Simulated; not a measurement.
# Sb3Pt: a trial structure relaxed, part 2 of 4

Aim: relax Sb3Pt from this start, Ni3Sn (D0_19) type (P6_3/mmc, No. 194), and see where it ends.

DFT PBE, scalar-relativistic, plane waves, PAW. The steps go on from the part before.

## Step 3: Rough relaxation on the coarse mesh

Changes to input.yaml since step 2:

```diff
@@ -27 +27,6 @@
   eigenvalues: true
+relax:
+  adjacent_minimum: "off"
+  f_tol: 0.04
+  max_steps: 70
+  cell: { stress_tol: 0.4 }
```

Command:

```console
dft run input.yaml --threads 1 --pin off --max-ram 2560MiB --backend cpu --events-out ev --progress --plain --runs-dir out
```

What it wrote:

```text
Warning: RAYON_NUM_THREADS=1 ignored (pool sized by the plan → 1); use --threads N
Engine: dft, x86_64-unknown-linux-gnu
[... 4 set-up lines as earlier in the session ...]
  parameter kappa = 0.804
  parameter beta = 0.06672455060314922
  exchange = pbe_x(kappa = kappa, mu = beta*pi^2/3)
  correlation = pbe_c(beta = beta)
Crystal: 8 atoms, lattice volume = 200.451 Å³
Basis set: ecut = 420 eV, 3869 PW (Γ), exchange–correlation on 90×90×72 points (8 copies of the dense FFT grid, shifted against one another)
Bands: 76, of which v1, the nominal top of the filled ones, is band 63 counted from 1 (62 counted from 0)
[... 2 set-up lines as earlier in the session ...]
k-points: 9 of 36
Non-local potential: Sb, projectors of the file, l = 0: 2, l = 1: 2, l = 2: 2, l = 3: 2
Non-local potential: Pt, projectors of the file, l = 0: 3, l = 1: 2, l = 2: 2, l = 3: 1
PAW form: soft (Blöchl's): semilocal exchange-correlation on the pseudo side does not see the compensation charge
PAW one-centre angular grid: Sb, 590 points (default); XC on 64 Gauss nodes
PAW one-centre angular grid: Pt, 590 points (default); XC on 64 Gauss nodes
Initial density: superposition of atomic densities (neutral atoms: chi_scale 0, normalization atom), corrected by the library's trained network
Initial wavefunctions: pseudopotential atomic-orbital guess
Functional: x = pbe(κ = 0.804, μ = 0.2195149727645171), c = pbe(β = 0.06672455060314922)
SCF iter   1: F=—  HF=-63950.574585 eV  |F-HF|=—  |Δ(HF+E_count)|=         —  Δρ=3.42e-3  dr2=2.32e-2  ethr=1.77e-3  ⟨swp⟩=7.2  Hψ=2679  notcnv=0  defer=2
preconditioner: auto → Resta (q_TF=auto, 2.525 Å⁻¹)  ε∞=8.4  [insulator: Δε(μ)=0.267 eV  Ē_g=6.838 eV  σ=0.100 eV  W_gap=0.52  n_scr=58 (ndim 8)  ℏωp=18.5 eV  f_vac=0.000  D(μ)=5.93/eV (n_scr^D=44)  ε∞_Penn≈8.4]
SCF iter   2: F=—  HF=-63950.571946 eV  |F-HF|=—  |Δ(HF+E_count)|=   2.64e-3  Δρ=1.75e-3  dr2=6.51e-3  ethr=1.84e-5  ⟨swp⟩=2.0  Hψ=921  notcnv=0  defer=3
SCF iter   3: F=—  HF=-63950.571228 eV  |F-HF|=—  |Δ(HF+E_count)|=   7.18e-4  Δρ=3.00e-4  dr2=2.02e-4  ethr=5.16e-6  ⟨swp⟩=2.0  Hψ=819  notcnv=0  defer=3
SCF iter   4: F=—  HF=-63950.571198 eV  |F-HF|=—  |Δ(HF+E_count)|=   2.99e-5  Δρ=7.91e-5  dr2=1.07e-5  ethr=1.60e-7  ⟨swp⟩=2.6  Hψ=1070  notcnv=0  defer=3
SCF iter   5: F=—  HF=-63950.571123 eV  |F-HF|=—  |Δ(HF+E_count)|=   7.58e-5  Δρ=2.03e-5  dr2=5.78e-7  ethr=8.48e-9  ⟨swp⟩=2.0  Hψ=1131  notcnv=0  defer=3
SCF iter   6: F=-63950.571123 eV  HF=-63950.571123 eV  |F-HF|=8.59e-10  |Δ(HF+E_count)|=   2.50e-7  Δρ=5.03e-6  dr2=4.93e-8  ethr=7.94e-11  ⟨swp⟩=9.7  Hψ=2892  notcnv=0
SCF 1 converged in 6 iterations: F = -63950.571123 eV  dr2 = 4.93e-8
relax step   1: F+E_penalty+E_count = -63950.57112284 eV  Δ(F+E_penalty+E_count) = +0.000e0 eV  max|allowed force component| = 8.852e-1 eV/Å  Δτ_max = 0.0000 Å  P = -4.224 GPa  Ω = 200.451 Å³  (6 SCF iters, dr2 threshold 1.00e-7 eV, accepted)
Crystal: 8 atoms, lattice volume = 178.834 Å³
Basis set: ecut = 420 eV, 3533 PW (Γ), exchange–correlation on 90×90×72 points (8 copies of the dense FFT grid, shifted against one another)
Initial density: handed on by an earlier stage of this run
Initial wavefunctions: those handed on with the density
iter 1 solved again at ethr=3.54e-4 eV; its pass at ethr=3.10e-3 eV (dr2=4.46e-1 eV) is discarded
SCF iter   1: F=—  HF=-63950.620223 eV  |F-HF|=—  |Δ(HF+E_count)|=         —  Δρ=1.23e-2  dr2=4.53e-1  ethr=3.54e-4  ⟨swp⟩=1.7  Hψ=3436  notcnv=0
preconditioner: auto → Kerker (q_TF=auto, 2.574 Å⁻¹)  [metal: Δε(μ)=0.071 eV  Ē_g=7.639 eV  σ=0.100 eV  W_gap=0.35  n_scr=46 (ndim 8)  ℏωp=19.6 eV  f_vac=0.000  D(μ)=5.99/eV (n_scr^D=46)]
SCF iter   2: F=—  HF=-63950.572808 eV  |F-HF|=—  |Δ(HF+E_count)|=   4.74e-2  Δρ=6.48e-3  dr2=1.36e-1  ethr=3.54e-4  ⟨swp⟩=1.0  Hψ=684  notcnv=0
SCF iter   3: F=—  HF=-63950.553591 eV  |F-HF|=—  |Δ(HF+E_count)|=   1.92e-2  Δρ=1.19e-3  dr2=4.40e-3  ethr=1.08e-4  ⟨swp⟩=2.0  Hψ=761  notcnv=0
SCF iter   4: F=—  HF=-63950.552836 eV  |F-HF|=—  |Δ(HF+E_count)|=   7.55e-4  Δρ=2.61e-4  dr2=1.35e-4  ethr=3.49e-6  ⟨swp⟩=2.1  Hψ=966  notcnv=0
SCF iter   5: F=—  HF=-63950.552753 eV  |F-HF|=—  |Δ(HF+E_count)|=   8.33e-5  Δρ=8.45e-5  dr2=2.85e-5  ethr=1.07e-7  ⟨swp⟩=2.6  Hψ=1262  notcnv=0
SCF iter   6: F=—  HF=-63950.552749 eV  |F-HF|=—  |Δ(HF+E_count)|=   3.28e-6  Δρ=2.86e-5  dr2=4.23e-6  ethr=2.27e-8  ⟨swp⟩=2.8  Hψ=1153  notcnv=0
SCF iter   7: F=-63950.552749 eV  HF=-63950.552749 eV  |F-HF|=1.63e-7  |Δ(HF+E_count)|=   2.98e-7  Δρ=8.39e-6  dr2=3.09e-7  ethr=6.35e-10  ⟨swp⟩=6.8  Hψ=2668  notcnv=0
SCF 2 converged in 7 iterations: F = -63950.552749 eV  dr2 = 3.09e-7
relax step   2: F+E_penalty+E_count = -63950.55274878 eV  Δ(F+E_penalty+E_count) = +1.837e-2 eV  max|allowed force component| = 1.356e0 eV/Å  Δτ_max = 0.1813 Å  P = +7.855 GPa  Ω = 178.834 Å³  energy of the carried Pulay correction = +5.775e-3 eV  (7 SCF iters, dr2 threshold 8.00e-7 eV, rejected (line search))
Crystal: 8 atoms, lattice volume = 192.140 Å³
Basis set: ecut = 420 eV, 3737 PW (Γ), exchange–correlation on 90×90×72 points (8 copies of the dense FFT grid, shifted against one another)
iter 1 solved again at ethr=1.55e-4 eV; its pass at ethr=3.10e-3 eV (dr2=1.96e-1 eV) is discarded
SCF iter   1: F=—  HF=-63951.067847 eV  |F-HF|=—  |Δ(HF+E_count)|=         —  Δρ=7.34e-3  dr2=1.92e-1  ethr=1.55e-4  ⟨swp⟩=1.7  Hψ=3384  notcnv=0
preconditioner: auto → Resta (q_TF=auto, 2.543 Å⁻¹)  ε∞=8.0  [insulator: Δε(μ)=0.156 eV  Ē_g=7.171 eV  σ=0.100 eV  W_gap=0.67  n_scr=58 (ndim 8)  ℏωp=18.9 eV  f_vac=0.000  D(μ)=4.60/eV (n_scr^D=26)  ε∞_Penn≈8.0]
SCF iter   2: F=—  HF=-63951.045059 eV  |F-HF|=—  |Δ(HF+E_count)|=   2.28e-2  Δρ=3.66e-3  dr2=4.94e-2  ethr=1.52e-4  ⟨swp⟩=1.0  Hψ=684  notcnv=0
SCF iter   3: F=—  HF=-63951.037885 eV  |F-HF|=—  |Δ(HF+E_count)|=   7.17e-3  Δρ=6.11e-4  dr2=9.57e-4  ethr=3.92e-5  ⟨swp⟩=2.0  Hψ=793  notcnv=0
SCF iter   4: F=—  HF=-63951.037865 eV  |F-HF|=—  |Δ(HF+E_count)|=   1.96e-5  Δρ=1.46e-4  dr2=3.83e-5  ethr=7.59e-7  ⟨swp⟩=2.0  Hψ=910  notcnv=0
SCF iter   5: F=—  HF=-63951.037834 eV  |F-HF|=—  |Δ(HF+E_count)|=   3.11e-5  Δρ=4.30e-5  dr2=4.11e-6  ethr=3.04e-8  ⟨swp⟩=2.0  Hψ=1154  notcnv=0
SCF iter   6: F=—  HF=-63951.037783 eV  |F-HF|=—  |Δ(HF+E_count)|=   5.14e-5  Δρ=1.06e-5  dr2=3.57e-7  ethr=3.26e-9  ⟨swp⟩=2.7  Hψ=1047  notcnv=0
SCF iter   7: F=—  HF=-63951.037783 eV  |F-HF|=—  |Δ(HF+E_count)|=   3.49e-8  Δρ=1.80e-6  dr2=6.76e-9  ethr=2.83e-10  ⟨swp⟩=2.0  Hψ=885  notcnv=0
SCF iter   8: F=-63951.037783 eV  HF=-63951.037783 eV  |F-HF|=1.16e-10  |Δ(HF+E_count)|=   2.59e-9  Δρ=4.70e-7  dr2=4.72e-10  ethr=4.06e-12  ⟨swp⟩=4.8  Hψ=2277  notcnv=0
SCF 3 converged in 8 iterations: F = -63951.037783 eV  dr2 = 4.72e-10
relax step   3: F+E_penalty+E_count = -63951.03778273 eV  Δ(F+E_penalty+E_count) = -4.667e-1 eV  max|allowed force component| = 4.265e-1 eV/Å  Δτ_max = 0.0753 Å  P = -1.331 GPa  Ω = 192.140 Å³  energy of the carried Pulay correction = +2.145e-3 eV  (8 SCF iters, accepted)
[... from here on, the SCF cycles and remarks between the steps are left out ...]
relax step   4: F+E_penalty+E_count = -63951.13891656 eV  Δ(F+E_penalty+E_count) = -1.011e-1 eV  max|allowed force component| = 2.264e-1 eV/Å  Δτ_max = 0.0739 Å  P = +1.797 GPa  Ω = 187.417 Å³  energy of the carried Pulay correction = +3.404e-3 eV  (6 SCF iters, dr2 threshold 8.00e-7 eV, accepted)
relax step   5: F+E_penalty+E_count = -63951.24141749 eV  Δ(F+E_penalty+E_count) = -1.025e-1 eV  max|allowed force component| = 1.185e-1 eV/Å  Δτ_max = 0.0096 Å  P = +1.183 GPa  Ω = 189.058 Å³  energy of the carried Pulay correction = +2.963e-3 eV  (6 SCF iters, dr2 threshold 8.00e-7 eV, accepted)
relax step   6: F+E_penalty+E_count = -63951.53239149 eV  Δ(F+E_penalty+E_count) = -2.910e-1 eV  max|allowed force component| = 8.845e-2 eV/Å  Δτ_max = 0.0371 Å  P = +1.236 GPa  Ω = 191.414 Å³  energy of the carried Pulay correction = +2.336e-3 eV  (6 SCF iters, dr2 threshold 8.00e-7 eV, accepted)
relax step   7: F+E_penalty+E_count = -63951.97711244 eV  Δ(F+E_penalty+E_count) = -4.447e-1 eV  max|allowed force component| = 2.004e-2 eV/Å  Δτ_max = 0.0564 Å  P = +3.074 GPa  Ω = 193.168 Å³  energy of the carried Pulay correction = +1.874e-3 eV  (6 SCF iters, dr2 threshold 8.00e-7 eV, accepted)
relax step   8: F+E_penalty+E_count = -63952.51570647 eV  Δ(F+E_penalty+E_count) = -5.386e-1 eV  max|allowed force component| = 2.445e-1 eV/Å  Δτ_max = 0.0491 Å  P = +4.767 GPa  Ω = 196.246 Å³  energy of the carried Pulay correction = +1.074e-3 eV  (6 SCF iters, dr2 threshold 8.00e-7 eV, accepted)
relax step   9: F+E_penalty+E_count = -63952.88138729 eV  Δ(F+E_penalty+E_count) = -3.657e-1 eV  max|allowed force component| = 1.984e-1 eV/Å  Δτ_max = 0.0097 Å  P = -0.738 GPa  Ω = 209.723 Å³  energy of the carried Pulay correction = -2.290e-3 eV  (6 SCF iters, dr2 threshold 8.00e-7 eV, accepted)
relax step  10: F+E_penalty+E_count = -63952.79932655 eV  Δ(F+E_penalty+E_count) = +8.206e-2 eV  max|allowed force component| = 6.070e-1 eV/Å  Δτ_max = 0.0499 Å  P = +0.849 GPa  Ω = 211.370 Å³  energy of the carried Pulay correction = -2.686e-3 eV  (6 SCF iters, dr2 threshold 8.00e-7 eV, rejected (line search))
relax step  11: F+E_penalty+E_count = -63952.96255981 eV  Δ(F+E_penalty+E_count) = -8.117e-2 eV  max|allowed force component| = 7.122e-3 eV/Å  Δτ_max = 0.0082 Å  P = -0.360 GPa  Ω = 209.447 Å³  energy of the carried Pulay correction = -2.224e-3 eV  (8 SCF iters, accepted)
relax step  12: F+E_penalty+E_count = -63952.97008139 eV  Δ(F+E_penalty+E_count) = -7.522e-3 eV  max|allowed force component| = 8.756e-2 eV/Å  Δτ_max = 0.0044 Å  P = +0.071 GPa  Ω = 208.073 Å³  energy of the carried Pulay correction = -1.890e-3 eV  (6 SCF iters, dr2 threshold 8.00e-7 eV, accepted)
relax step  13: F+E_penalty+E_count = -63952.99055247 eV  Δ(F+E_penalty+E_count) = -2.047e-2 eV  max|allowed force component| = 1.292e-1 eV/Å  Δτ_max = 0.0224 Å  P = -0.077 GPa  Ω = 206.392 Å³  energy of the carried Pulay correction = -1.479e-3 eV  (6 SCF iters, dr2 threshold 4.79e-7 eV, accepted)
relax step  14: F+E_penalty+E_count = -63953.09493369 eV  Δ(F+E_penalty+E_count) = -1.044e-1 eV  max|allowed force component| = 1.410e-1 eV/Å  Δτ_max = 0.0413 Å  P = +0.440 GPa  Ω = 201.724 Å³  energy of the carried Pulay correction = -3.207e-4 eV  (6 SCF iters, dr2 threshold 8.00e-7 eV, accepted)
relax step  15: F+E_penalty+E_count = -63953.10323175 eV  Δ(F+E_penalty+E_count) = -8.298e-3 eV  max|allowed force component| = 5.691e-3 eV/Å  Δτ_max = 0.0206 Å  P = +0.106 GPa  Ω = 200.830 Å³  energy of the carried Pulay correction = -9.575e-5 eV  (6 SCF iters, dr2 threshold 8.00e-7 eV, accepted)
relax step  16: F+E_penalty+E_count = -63953.37019028 eV  Δ(F+E_penalty+E_count) = -2.670e-1 eV  max|allowed force component| = 3.231e-3 eV/Å  Δτ_max = 0.0000 Å  P = +2.366 GPa  Ω = 200.830 Å³  stress off target by 3.44e0 GPa  SCF on the basis re-selected at this cell (its energy is not comparable with the rows above)  (7 SCF iters)
relax step  17: F+E_penalty+E_count = -63953.58339278 eV  Δ(F+E_penalty+E_count) = -2.132e-1 eV  max|allowed force component| = 2.661e-2 eV/Å  Δτ_max = 0.0082 Å  P = -0.059 GPa  Ω = 210.163 Å³  energy of the carried Pulay correction = -2.838e-3 eV  (6 SCF iters, dr2 threshold 8.00e-7 eV, accepted)
Basis set: ecut = 420 eV, 4075 PW (Γ), exchange–correlation on 120×120×50 points (8 copies of the dense FFT grid, shifted against one another)
iter 1 solved again at ethr=6.69e-8 eV; its pass at ethr=3.10e-3 eV (dr2=8.43e-5 eV) is discarded
SCF iter   1: F=—  HF=-63953.585548 eV  |F-HF|=—  |Δ(HF+E_count)|=         —  Δρ=1.06e-4  dr2=2.48e-6  ethr=6.69e-8  ⟨swp⟩=4.2  Hψ=4468  notcnv=0
preconditioner: auto → LDOS  [metal: Δε(μ)=0.089 eV  Ē_g=7.668 eV  σ=0.100 eV  W_gap=0.45  n_scr=68 (ndim 8)  ℏωp=18.1 eV  f_vac=0.031  D(μ)=5.03/eV (n_scr^D=32)  β→1.0]
SCF iter   2: F=—  HF=-63953.585640 eV  |F-HF|=—  |Δ(HF+E_count)|=   9.23e-5  Δρ=1.50e-5  dr2=2.14e-7  ethr=1.97e-9  ⟨swp⟩=2.0  Hψ=1253  notcnv=0
SCF iter   3: F=—  HF=-63953.585640 eV  |F-HF|=—  |Δ(HF+E_count)|=   8.72e-8  Δρ=3.20e-6  dr2=3.50e-8  ethr=1.70e-10  ⟨swp⟩=2.0  Hψ=1251  notcnv=0
SCF iter   4: F=-63953.585640 eV  HF=-63953.585640 eV  |F-HF|=2.07e-9  |Δ(HF+E_count)|=   3.90e-9  Δρ=1.05e-6  dr2=3.18e-9  ethr=4.06e-12  ⟨swp⟩=5.8  Hψ=3091  notcnv=0
SCF 18 converged in 4 iterations: F = -63953.585640 eV  dr2 = 3.18e-9
relax step  18: F+E_penalty+E_count = -63953.58564024 eV  Δ(F+E_penalty+E_count) = -2.247e-3 eV  max|allowed force component| = 2.676e-2 eV/Å  Δτ_max = 0.0000 Å  P = -0.077 GPa  Ω = 210.163 Å³  stress off target by 7.86e-2 GPa  SCF on the basis re-selected at this cell (its energy is not comparable with the rows above)  (4 SCF iters)
basis re-selected at this cell: Δ(F+E_penalty+E_count) = -2.247e-3 eV, ΔP = -0.018 GPa vs the last step (what re-selecting the basis moved, of the pressure what is left beyond the Pulay correction that the steps carried, after the strain that the cell walked since its last selection, with what the two solves' SCF thresholds leave and, on support functions, any second-order correction that the steps lacked; it is no measure of the basis error at this ecutwfc). The dense FFT grid was sized anew with the basis: this SCF ran on 60×60×25 points, the steps before it on 54×54×27, so part of this shift can come from that change (see relax.cell in the input reference). This SCF's stress stands 7.86e-2 GPa from its target on what of the cell is left free (relax.cell.stress_tol is 4.00e-1 GPa) and its largest allowed force component is 2.68e-2 eV/Å (relax.f_tol is 4.00e-2 eV/Å): within both
SCF converged after 4 iterations
Free energy (F): -63953.585640 eV
Harris-Foulkes:  -63953.585640 eV  (|F-HF|=2.07e-9)
Internal energy: -63953.560480 eV  (E = F + TS)
E sigma→0 (E₀):  -63953.573060 eV
Entropy (-TS):   -0.025160 eV (-3.145 meV/atom)
Fermi energy:    11.882207 eV
--- Per-component energies (eV) ---
  E_band       = -1520.049934
  E_kinetic    = 2517.828215
  E_local      = -14756.877538  (includes V_loc(G=0)·N_el)
  E_nonlocal   = 2573.443543
  E_hartree    = 6438.074378
  E_xc         = -1354.610090
  E_vxc        = -1183.669500  (∫ρ·V_xc dr)
  E_paw        = -46361.844759  (= ΣΔE_a)
  E_vpaw       = -3546.924693  (= ΣTr[D̂ρ^β])
  E_aug_tail   = 0.000386  (compensation charges beyond the density's cutoff)
  E_ewald      = -13009.574615
  E_smearing   = -0.025160  (= −TS)
  E_closure    = 0.000000  (closes the sum)
  Σ components = -63953.585640   (vs F -63953.585640, Δ=0.00e0)
--- Forces (eV/Å), atoms counted from 1 ---
  atom   1  Sb    -0.00000000    -0.02676103    -0.00000000
  atom   2  Sb     0.02317573    -0.01338051     0.00000000
  atom   3  Sb     0.02317573     0.01338051    -0.00000000
  atom   4  Sb    -0.00000000     0.02676103     0.00000000
  atom   5  Sb    -0.02317573     0.01338051    -0.00000000
  atom   6  Sb    -0.02317573    -0.01338051     0.00000000
  atom   7  Pt    -0.00000000     0.00000000    -0.00000000
  atom   8  Pt    -0.00000000    -0.00000000     0.00000000
  max |Σ_I F_I| component: 4.28e-17 eV/Å
--- Stress (GPa, compression-positive) ---
       -0.078585      -0.000000      -0.000000
        0.000000      -0.078585       0.000000
       -0.000000       0.000000      -0.073478
  P = ⅓ Tr σ = -0.0769 GPa (-0.769 kbar)
--- Band table (eV; the first three rows and the last of 9) ---
  k-point 0: bands = ["-86.6676", "-86.6676", "-41.0039", "-41.0039", "-40.8681", "-40.8681", "-40.8680", "-40.8680", "-17.3980", "-17.3888", "-17.3885", "-17.3852", "-17.3852", "-17.3821", "-17.3821", "-17.3673", "-17.3673", "-17.3661", "-17.3654", "-17.3654", "-17.3649", "-17.3649", "-17.3633", "-17.3441", "-17.3427", "-17.3427", "-17.3373", "-17.3373", "-17.3368", "-17.3242", "-17.3242", "-17.3215", "-17.3215", "-17.3175", "-17.3079", "-17.3079", "-17.3059", "-17.2931", "-0.4774", "1.3686", "1.3686", "1.9127", "2.7055", "2.7055", "5.3558", "7.5918", "7.5918", "7.8390", "8.1700", "8.1700", "8.1787", "8.1787", "8.4523", "8.7466", "8.7466", "8.9967", "9.8543", "9.8543", "10.9652", "11.3663", "11.5225", "11.5225", "12.1086", "12.1086", "13.8343", "13.8343", "14.2590", "14.6023", "14.6023", "14.7128", "15.6630", "15.6630", "17.2196", "17.2439", "17.9312", "17.9312"]
  k-point 1: bands = ["-86.6675", "-86.6675", "-41.0092", "-41.0092", "-40.8676", "-40.8676", "-40.8676", "-40.8676", "-17.3967", "-17.3955", "-17.3955", "-17.3826", "-17.3826", "-17.3799", "-17.3754", "-17.3754", "-17.3706", "-17.3700", "-17.3633", "-17.3615", "-17.3615", "-17.3509", "-17.3509", "-17.3390", "-17.3390", "-17.3390", "-17.3372", "-17.3277", "-17.3267", "-17.3267", "-17.3204", "-17.3204", "-17.3180", "-17.3180", "-17.3094", "-17.3094", "-17.3050", "-17.2996", "0.2515", "1.9170", "1.9170", "2.5113", "2.9972", "2.9972", "6.2689", "7.1496", "7.1496", "7.3108", "7.7960", "7.7960", "8.0513", "8.0513", "8.3780", "8.5211", "8.7804", "8.7804", "9.3220", "9.3220", "9.7607", "10.9022", "11.6210", "11.6210", "11.9012", "11.9012", "12.5167", "12.9150", "12.9150", "13.8736", "13.8736", "14.6785", "14.6785", "14.7513", "15.1413", "15.5577", "18.5577", "18.7399"]
  k-point 2: bands = ["-86.6674", "-86.6674", "-41.0145", "-41.0145", "-40.8672", "-40.8672", "-40.8672", "-40.8672", "-17.3953", "-17.3953", "-17.3953", "-17.3953", "-17.3859", "-17.3859", "-17.3743", "-17.3743", "-17.3743", "-17.3743", "-17.3638", "-17.3638", "-17.3563", "-17.3563", "-17.3312", "-17.3312", "-17.3312", "-17.3312", "-17.3274", "-17.3274", "-17.3169", "-17.3169", "-17.3169", "-17.3169", "-17.3124", "-17.3124", "-17.3124", "-17.3124", "-17.3045", "-17.3045", "2.1270", "2.1270", "3.0143", "3.0143", "3.0143", "3.0143", "6.5083", "6.5083", "6.7752", "6.7752", "6.7752", "6.7752", "8.4575", "8.4575", "8.4575", "8.4575", "8.9077", "8.9077", "9.2128", "9.2128", "9.2128", "9.2128", "9.5665", "9.5665", "11.9507", "11.9507", "13.5738", "13.5738", "13.5738", "13.5738", "14.5857", "14.5857", "14.5857", "14.5857", "15.6360", "15.6360", "16.8515", "16.8515"]
  k-point 8: bands = ["-86.6674", "-86.6674", "-41.0145", "-41.0145", "-40.8672", "-40.8672", "-40.8672", "-40.8672", "-17.3951", "-17.3951", "-17.3943", "-17.3943", "-17.3940", "-17.3940", "-17.3784", "-17.3784", "-17.3686", "-17.3686", "-17.3585", "-17.3585", "-17.3447", "-17.3447", "-17.3360", "-17.3360", "-17.3338", "-17.3338", "-17.3262", "-17.3262", "-17.3215", "-17.3215", "-17.3212", "-17.3212", "-17.3103", "-17.3103", "-17.3088", "-17.3088", "-17.3068", "-17.3068", "2.3964", "2.3964", "2.7148", "2.7148", "2.9346", "2.9346", "6.1566", "6.1566", "6.9428", "6.9428", "7.1080", "7.1080", "8.0193", "8.0193", "8.5214", "8.5214", "9.0940", "9.0940", "9.4808", "9.4808", "9.9771", "9.9771", "10.1798", "10.1798", "11.5156", "11.5156", "11.8120", "11.8120", "13.4055", "13.4055", "13.4516", "13.4516", "13.7939", "13.7939", "16.2486", "16.2486", "17.2638", "17.2638"]
--- Relaxed structure (16 steps of the walk, 14 accepted, 2 SCFs on fresh bases) ---
  F+E_penalty+E_count = -63953.58564024 eV   max|allowed force component| = 2.676e-2 eV/Å   (the final SCF, on the basis selected at the relaxed cell)
  cell:  # Å, volume = 210.1633 Å³
    - [8.189502958142274, 7.34322399512824e-34, -4.85557849043221e-33]
    - [-4.094751479071137, 7.0923176061190185, -4.6368589220723684e-33]
    - [-4.130028583715245e-33, -6.547694964147142e-33, 3.6183542000503968]
  atoms:
    - { symbol: Sb, position: [0.8121238886039341, 0.6242477772078686, 0.25] }
    - { symbol: Sb, position: [0.18787611139606564, 0.8121238886039341, 0.7499999999999999] }
    - { symbol: Sb, position: [0.3757522227921314, 0.1878761113960657, 0.25] }
    - { symbol: Sb, position: [0.18787611139606572, 0.37575222279213144, 0.7499999999999999] }
    - { symbol: Sb, position: [0.8121238886039343, 0.1878761113960657, 0.25] }
    - { symbol: Sb, position: [0.6242477772078687, 0.8121238886039341, 0.7499999999999999] }
    - { symbol: Pt, position: [0.3333333333333333, 0.6666666666666667, 0.25] }
    - { symbol: Pt, position: [0.6666666666666669, 0.33333333333333326, 0.7499999999999999] }
```

Wall time 2.4 min (1 thread of Intel Xeon Platinum 8488C (Sapphire Rapids), shared host); peak memory 0.59 GiB.

The steps of the relaxation:

```csv
step,E - E(step 1) (eV/cell),largest force component (eV/Å),pressure (GPa),volume (Å³)
1,0.0000,0.8852,-4.22,200.45
2,0.0184,1.3556,7.85,178.83
3,-0.4667,0.4265,-1.33,192.14
4,-0.5678,0.2264,1.80,187.42
5,-0.6703,0.1185,1.18,189.06
6,-0.9613,0.0885,1.24,191.41
7,-1.4060,0.0200,3.07,193.17
8,-1.9446,0.2445,4.77,196.25
9,-2.3103,0.1984,-0.74,209.72
10,-2.2282,0.6070,0.85,211.37
11,-2.3914,0.0071,-0.36,209.45
12,-2.3990,0.0876,0.07,208.07
13,-2.4194,0.1292,-0.08,206.39
14,-2.5238,0.1410,0.44,201.72
15,-2.5321,0.0057,0.11,200.83
16,-2.7991,0.0032,2.37,200.83
17,-3.0123,0.0266,-0.06,210.16
18,-3.0145,0.0268,-0.08,210.16
```

Step 1 is the start. Steps 16, 18 each repeat the geometry before them on a plane-wave basis chosen anew, so the energy can jump there without any move. Steps 2, 10 were tried and not accepted.

|  | before | after | change |
| --- | --- | --- | --- |
| a (Å) | 6.607 | 8.190 | +24.0 % |
| b (Å) | 6.607 | 8.190 | +24.0 % |
| c (Å) | 5.303 | 3.618 | -31.8 % |
| volume (Å³/atom) | 25.06 | 26.27 | +4.8 % |
| shortest distance (Å) | 3.264 | 2.744 | -15.9 % |
| space group (0.01 Å) | P6_3/mmc | P6_3/mmc | same |

The run keeps the 24 symmetry operations of the start, so it could not have lowered the symmetry.

[end of part 2 of 4]
